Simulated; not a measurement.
**interstitial Sc in Sc: molecular dynamics**

Purpose: to see whether the interstitial stays in its void or moves on. The start is relaxed first. Runs: 110 steps of 3 fs at constant energy, with velocities drawn for 3000 K; 200 steps of 2 fs at constant energy, with velocities drawn for 2100 K. The host cell (hcp) has 12 atoms; the extra atom is the last.

All numbers below are computed with an electronic-structure code (DFT PBEsol, plane waves, PAW, scalar-relativistic, no spin polarisation).

### Step 1. The system as given

The cell holds 13 atoms (Sc13): a = 6.620 Å, b = 9.930 Å, c = 5.276 Å, α = 90.00°, β = 90.00°, γ = 120.00°.

Structure file:

```cif
data_structure
_symmetry_space_group_name_H-M 'P 1'
_symmetry_Int_Tables_number 1
_cell_length_a 6.6200
_cell_length_b 9.9300
_cell_length_c 5.2761
_cell_angle_alpha 90.000
_cell_angle_beta 90.000
_cell_angle_gamma 120.000
_cell_volume 300.37
loop_
_atom_site_label
_atom_site_type_symbol
_atom_site_fract_x
_atom_site_fract_y
_atom_site_fract_z
_atom_site_occupancy
Sc1 Sc 0.00000 0.00000 0.00000 1
Sc2 Sc 0.16667 0.22222 0.50000 1
Sc3 Sc 0.00000 0.33333 0.00000 1
Sc4 Sc 0.16667 0.55556 0.50000 1
Sc5 Sc 0.00000 0.66667 0.00000 1
Sc6 Sc 0.16667 0.88889 0.50000 1
Sc7 Sc 0.50000 0.00000 0.00000 1
Sc8 Sc 0.66667 0.22222 0.50000 1
Sc9 Sc 0.50000 0.33333 0.00000 1
Sc10 Sc 0.66667 0.55556 0.50000 1
Sc11 Sc 0.50000 0.66667 0.00000 1
Sc12 Sc 0.66667 0.88889 0.50000 1
Sc13 Sc 0.82292 0.10112 0.24869 1
```

### Step 2. Preparing the start

Contents of input.yaml:

```yaml
crystal:
  lattice:
    - [6.62, 0.0, 0.0]
    - [-4.965, 8.599632, 0.0]
    - [0.0, 0.0, 5.27614]
  atoms:
    - { symbol: Sc, position: [0.0, 0.0, 0.0] }
    - { symbol: Sc, position: [0.1666667, 0.2222222, 0.5] }
    - { symbol: Sc, position: [0.0, 0.3333333, 0.0] }
    - { symbol: Sc, position: [0.1666667, 0.5555556, 0.5] }
    - { symbol: Sc, position: [0.0, 0.6666667, 0.0] }
    - { symbol: Sc, position: [0.1666667, 0.8888889, 0.5] }
    - { symbol: Sc, position: [0.5, 0.0, 0.0] }
    - { symbol: Sc, position: [0.6666667, 0.2222222, 0.5] }
    - { symbol: Sc, position: [0.5, 0.3333333, 0.0] }
    - { symbol: Sc, position: [0.6666667, 0.5555556, 0.5] }
    - { symbol: Sc, position: [0.5, 0.6666667, 0.0] }
    - { symbol: Sc, position: [0.6666667, 0.8888889, 0.5] }
    - { symbol: Sc, position: [0.8229249, 0.1011222, 0.2486894] }
basis:
  ecutwfc: 420.0
kpoints:
  mp_grid: { grid: [3, 2, 3] }
hamiltonian:
  xc: pbesol
scf:
  occupations: { method: fermi_dirac, width: 0.15 }
  lower_state_search: "off"
relax:
  f_tol: 0.08
  max_steps: 25
  adjacent_minimum: "off"
output:
  write_density: true
  write_potential: true
  elf: true
  volumetric_format: npy
```

Run with:

```console
$ dft run input.yaml --threads 2 --pin off --max-ram 5120MiB --backend cpu --events-out ev --progress --plain --runs-dir out
```

The program printed (excerpt; [...] marks lines left out):

```text
Warning: RAYON_NUM_THREADS=2 ignored (pool sized by the plan → 2); use --threads N
band count auto-derived: 89 (N_el = 143.0; filled up to band 72; 86 by the electrons, moments and atoms)
[...]
Pseudopotentials: kind: paw
Pseudopotential: Sc, paw, valence charge 11, recommended cutoff 420 eV (normal), Sc.paw
Functional definition: PBEsol
[...]
Crystal: 13 atoms, lattice volume = 300.368 Å³
Basis set: ecut = 420 eV, 5855 PW (Γ), exchange–correlation on 90×144×72 points (8 copies of the dense FFT grid, shifted against one another)
Bands: 89, of which v1, the nominal top of the filled ones, is band 72 counted from 1 (71 counted from 0)
Symmetry: 1 space group operations
[...]
relax step   7: F+E_penalty+E_count = -27446.32705285 eV  Δ(F+E_penalty+E_count) = -2.809e-2 eV  max|allowed force component| = 1.693e-1 eV/Å  Δτ_max = 0.1951 Å  (7 SCF iters, accepted)
[...]
relax step   9: F+E_penalty+E_count = -27446.38648484 eV  Δ(F+E_penalty+E_count) = -4.090e-2 eV  max|allowed force component| = 6.786e-2 eV/Å  Δτ_max = 0.1684 Å  (6 SCF iters, dr2 threshold 6.55e-5 eV, accepted)
[...]
relax step  10: F+E_penalty+E_count = -27446.38648515 eV  Δ(F+E_penalty+E_count) = -3.107e-7 eV  max|allowed force component| = 6.780e-2 eV/Å  Δτ_max = 0.0000 Å  (6 SCF iters, accepted)
[...]
relax step  11: F+E_penalty+E_count = -27446.37910108 eV  Δ(F+E_penalty+E_count) = +7.384e-3 eV  max|allowed force component| = 2.448e-1 eV/Å  Δτ_max = 0.1275 Å  (7 SCF iters, rejected (line search))
[...]
```

### Step 3. The output, continued: start relaxed

Output, continued:

```text
relax step  12: F+E_penalty+E_count = -27446.39602517 eV  Δ(F+E_penalty+E_count) = -9.540e-3 eV  max|allowed force component| = 7.920e-2 eV/Å  Δτ_max = 0.0627 Å  (7 SCF iters, accepted)
preconditioner: auto → Kerker (q_TF=auto, 2.411 Å⁻¹)  [metal: Δε(μ)=0.013 eV  Ē_g=2.189 eV  σ=0.150 eV  W_gap=0.02  n_scr=66 (ndim 8)  ℏωp=13.4 eV  f_vac=0.000  D(μ)=20.64/eV (n_scr^D=218)]
relax step  13: F+E_penalty+E_count = -27446.40653698 eV  Δ(F+E_penalty+E_count) = -1.051e-2 eV  max|allowed force component| = 5.909e-2 eV/Å  Δτ_max = 0.0978 Å  (7 SCF iters, accepted)
preconditioner: auto → Kerker (q_TF=auto, 2.411 Å⁻¹)  [metal: Δε(μ)=0.011 eV  Ē_g=2.193 eV  σ=0.150 eV  W_gap=0.02  n_scr=66 (ndim 8)  ℏωp=13.4 eV  f_vac=0.000  D(μ)=20.61/eV (n_scr^D=218)]
relax step  14: F+E_penalty+E_count = -27446.40830378 eV  Δ(F+E_penalty+E_count) = -1.767e-3 eV  max|allowed force component| = 1.062e-1 eV/Å  Δτ_max = 0.0866 Å  (7 SCF iters, accepted)
preconditioner: auto → Kerker (q_TF=auto, 2.411 Å⁻¹)  [metal: Δε(μ)=0.007 eV  Ē_g=2.196 eV  σ=0.150 eV  W_gap=0.01  n_scr=66 (ndim 8)  ℏωp=13.4 eV  f_vac=0.000  D(μ)=20.70/eV (n_scr^D=218)]
relax step  15: F+E_penalty+E_count = -27446.41037342 eV  Δ(F+E_penalty+E_count) = -2.070e-3 eV  max|allowed force component| = 4.694e-2 eV/Å  Δτ_max = 0.0604 Å  (7 SCF iters, accepted)
NSCF: frozen V_eff on 10 k-points
the band table was solved once a step of the walk had ended and its energy, with any forces and stress, was formed, with the checks that follow a solve (3219 applications of the Hamiltonian). They found nothing against the state; the energy, forces and stress were not computed again (output.eigenvalues in the input reference)
[...]
SCF converged after 7 iterations
Free energy (F): -27446.410373 eV
Harris-Foulkes:  -27446.410373 eV  (|F-HF|=1.16e-8)
Internal energy: -27444.897306 eV  (E = F + TS)
E sigma→0 (E₀):  -27445.653840 eV
Entropy (-TS):   -1.513067 eV (-116.390 meV/atom)
Fermi energy:    9.855094 eV
--- Per-component energies (eV) ---
  E_band       = -2074.854481
  E_kinetic    = 3398.699122
  E_local      = -10795.168509  (includes V_loc(G=0)·N_el)
  E_nonlocal   = 1106.655290
  E_hartree    = 3700.161194
  E_xc         = -1343.454717
  E_vxc        = -1671.297246  (∫ρ·V_xc dr)
  E_paw        = -12120.918830  (= ΣΔE_a)
  E_vpaw       = -1514.064942  (= ΣTr[D̂ρ^β])
  E_aug_tail   = 0.000131  (compensation charges beyond the density's cutoff)
  E_ewald      = -11392.548313
  E_core_change = 1.677325  (= ΣΔE_core)
  E_smearing   = -1.513067  (= −TS)
  E_closure    = -0.000000  (closes the sum)
  Σ components = -27446.410373   (vs F -27446.410373, Δ=0.00e0)
--- Forces (eV/Å), atoms counted from 1 ---
  atom   1  Sc    -0.01062807     0.01676800    -0.01817405
  atom   2  Sc    -0.00219598     0.00297101     0.00953631
  atom   3  Sc     0.00932681    -0.02581312    -0.00779882
  atom   4  Sc    -0.01055775     0.00186798     0.00331513
  atom   5  Sc    -0.00586959     0.00878073    -0.00875383
  atom   6  Sc     0.00541439    -0.01198569     0.02678605
  atom   7  Sc     0.04693940    -0.00138414    -0.00347163
  atom   8  Sc     0.00813484    -0.01220848     0.02534944
  atom   9  Sc    -0.00612272    -0.00341664    -0.01748812
  atom  10  Sc    -0.00241534     0.00239663     0.01152430
  atom  11  Sc     0.00186140    -0.00277868    -0.00945660
  atom  12  Sc    -0.00687428     0.00088241    -0.01013362
  atom  13  Sc    -0.02700875     0.02391973    -0.00123815
  max |Σ_I F_I| component: 4.38e-6 eV/Å
--- Band table (eV; the first three rows and the last of 10) ---
  k-point 0: bands = ["-39.2973", "-39.2719", "-39.2374", "-39.2066", "-39.2040", "-39.1547", "-39.1138", "-39.0882", "-39.0604", "-39.0281", "-38.9904", "-38.8294", "-38.7248", "-18.2338", "-18.2140", "-18.1525", "-18.1116", "-18.1070", "-18.0954", "-18.0899", "-18.0561", "-18.0407", "-18.0341", "-18.0165", "-18.0134", "-17.9994", "-17.9850", "-17.9741", "-17.9474", "-17.9298", "-17.9014", "-17.8926", "-17.8816", "-17.8762", "-17.8497", "-17.8366", "-17.8263", "-17.7952", "-17.7841", "-17.7661", "-17.7351", "-17.7199", "-17.6954", "-17.6886", "-17.6575", "-17.6480", "-17.6030", "-17.4818", "-17.4557", "-17.4158", "-17.3687", "-17.2182", "4.7049", "6.8300", "6.8479", "8.0014", "8.0542", "8.2041", "8.2697", "8.6145", "8.7463", "8.9194", "9.0637", "9.1119", "9.1649", "9.2784", "9.3142", "9.3972", "9.4654", "9.5492", "9.7155", "9.7299", "9.7766", "10.0113", "10.2094", "10.3162", "10.3979", "10.5877", "10.6653", "10.7819", "10.8097", "10.9001", "10.9942", "11.1417", "11.2266", "11.3131", "11.4029", "11.5429", "11.6484"]
  k-point 1: bands = ["-39.2928", "-39.2701", "-39.2361", "-39.2058", "-39.2022", "-39.1536", "-39.1159", "-39.0850", "-39.0663", "-39.0303", "-38.9919", "-38.8346", "-38.7228", "-18.2353", "-18.2102", "-18.1730", "-18.1357", "-18.1321", "-18.1002", "-18.0930", "-18.0846", "-18.0651", "-18.0478", "-18.0303", "-18.0012", "-17.9657", "-17.9515", "-17.9342", "-17.9120", "-17.9040", "-17.8935", "-17.8817", "-17.8697", "-17.8547", "-17.8450", "-17.8342", "-17.8082", "-17.8022", "-17.7784", "-17.7717", "-17.7510", "-17.7276", "-17.7042", "-17.6995", "-17.6788", "-17.6603", "-17.6072", "-17.4780", "-17.4558", "-17.4246", "-17.3740", "-17.2238", "5.4136", "7.1293", "7.3079", "7.3240", "8.1926", "8.2137", "8.2920", "8.3789", "8.4427", "8.5658", "8.7377", "8.8874", "9.1484", "9.3509", "9.4759", "9.5760", "9.6277", "9.7194", "9.7613", "9.8471", "9.9323", "10.0632", "10.1061", "10.3502", "10.4298", "10.5127", "10.6204", "10.7152", "10.8442", "10.8685", "10.9520", "11.0579", "11.1063", "11.2320", "11.2980", "11.4057", "11.4755"]
  k-point 2: bands = ["-39.2963", "-39.2726", "-39.2371", "-39.2103", "-39.2006", "-39.1550", "-39.1135", "-39.0867", "-39.0630", "-39.0269", "-38.9910", "-38.8282", "-38.7254", "-18.2343", "-18.2191", "-18.1539", "-18.1259", "-18.1116", "-18.0983", "-18.0914", "-18.0691", "-18.0523", "-18.0322", "-18.0264", "-18.0086", "-17.9851", "-17.9689", "-17.9517", "-17.9182", "-17.9073", "-17.9012", "-17.8957", "-17.8794", "-17.8689", "-17.8560", "-17.8385", "-17.8184", "-17.8170", "-17.7872", "-17.7672", "-17.7583", "-17.7216", "-17.6959", "-17.6834", "-17.6719", "-17.6356", "-17.6042", "-17.4858", "-17.4582", "-17.4140", "-17.3682", "-17.2176", "5.2765", "5.3359", "7.9579", "8.0127", "8.1820", "8.2780", "8.4348", "8.5884", "8.6487", "8.9027", "8.9395", "9.1014", "9.1320", "9.1742", "9.3194", "9.3395", "9.4499", "9.4927", "9.5985", "9.6938", "9.8009", "9.9335", "10.2551", "10.3523", "10.3813", "10.6113", "10.7131", "10.8576", "10.9083", "10.9762", "11.0381", "11.1128", "11.2862", "11.3971", "11.5001", "11.5402", "11.5543"]
  k-point 9: bands = ["-39.2917", "-39.2695", "-39.2359", "-39.2073", "-39.2015", "-39.1542", "-39.1131", "-39.0869", "-39.0633", "-39.0358", "-38.9915", "-38.8346", "-38.7221", "-18.2194", "-18.2116", "-18.1598", "-18.1266", "-18.1046", "-18.0918", "-18.0828", "-18.0755", "-18.0597", "-18.0306", "-18.0083", "-17.9887", "-17.9763", "-17.9552", "-17.9457", "-17.9272", "-17.9194", "-17.9003", "-17.8873", "-17.8829", "-17.8602", "-17.8478", "-17.8273", "-17.8253", "-17.8044", "-17.7980", "-17.7906", "-17.7579", "-17.7466", "-17.7112", "-17.6937", "-17.6804", "-17.6592", "-17.6134", "-17.4983", "-17.4376", "-17.4087", "-17.3670", "-17.2234", "5.9648", "6.9314", "6.9397", "7.5785", "8.1287", "8.2220", "8.2738", "8.2922", "8.3111", "8.6701", "8.8317", "8.9172", "9.1711", "9.3320", "9.4490", "9.5595", "9.6182", "9.7092", "9.8206", "9.9003", "9.9446", "10.0134", "10.1617", "10.2645", "10.3407", "10.5283", "10.5937", "10.6481", "10.7432", "10.7903", "10.9143", "11.0214", "11.1194", "11.1925", "11.2460", "11.3537", "11.4491"]
--- Relaxed structure (15 steps of the walk, 14 accepted, 0 SCFs on fresh bases) ---
  F+E_penalty+E_count = -27446.41037342 eV   max|allowed force component| = 4.694e-2 eV/Å
  atoms:
    - { symbol: Sc, position: [0.029102840008350554, -0.003723770051802103, -0.03873833323942098] }
    - { symbol: Sc, position: [0.17059408448191563, 0.23187662525153135, 0.5248823897686823] }
    - { symbol: Sc, position: [0.06957965633880137, 0.3888826061329007, 0.030621467832138698] }
    - { symbol: Sc, position: [0.1898218675488884, 0.5780859984886921, 0.528042557655199] }
    - { symbol: Sc, position: [-0.03978802340121507, 0.6489642372912182, 0.014095012037329527] }
    - { symbol: Sc, position: [0.19360235487417038, 0.907463708164129, 0.40583577816978306] }
    - { symbol: Sc, position: [0.3961295647168991, -0.10159951447409127, -0.13518069316162817] }
    - { symbol: Sc, position: [0.6888360639795452, 0.24367255387834338, 0.6179604692980609] }
    - { symbol: Sc, position: [0.5031416470427479, 0.3276826688026329, 0.05968358575134969] }
    - { symbol: Sc, position: [0.664916208982551, 0.553664781319649, 0.5336656532008691] }
    - { symbol: Sc, position: [0.5307052851274604, 0.6737920430610779, 0.03860996200961151] }
    - { symbol: Sc, position: [0.7085314058900105, 0.8800089408538447, 0.5027034804531745] }
    - { symbol: Sc, position: [0.7177521444098743, 0.10568472128187369, 0.1665080702248513] }
```

It took 3.2 min on 2 threads of Intel Xeon Platinum 8259CL at 2.50GHz (Skylake/Cascade Lake), shared host; peak memory 0.83 GiB.

Relaxation path:

```csv
step,energy from step 1 (eV/cell),largest force component (eV/Å)
1,0.0000,2.1122
2,-1.6350,0.8392
3,-2.0890,0.4429
4,-2.2625,0.1529
5,-2.2812,0.0997
6,-2.3038,0.0838
7,-2.3319,0.1693
8,-2.3505,0.2559
9,-2.3914,0.0679
10,-2.3914,0.0678
11x,-2.3840,0.2449
12,-2.4009,0.0792
13,-2.4114,0.0591
14,-2.4132,0.1062
15,-2.4153,0.0469
```

Step 1 is the start. Step 10 solves the same geometry again. 1 step was tried and not accepted (11; marked x where the table lists them).

Largest move: Sc7, 1.14 Å.

[end of part 1 of 3]
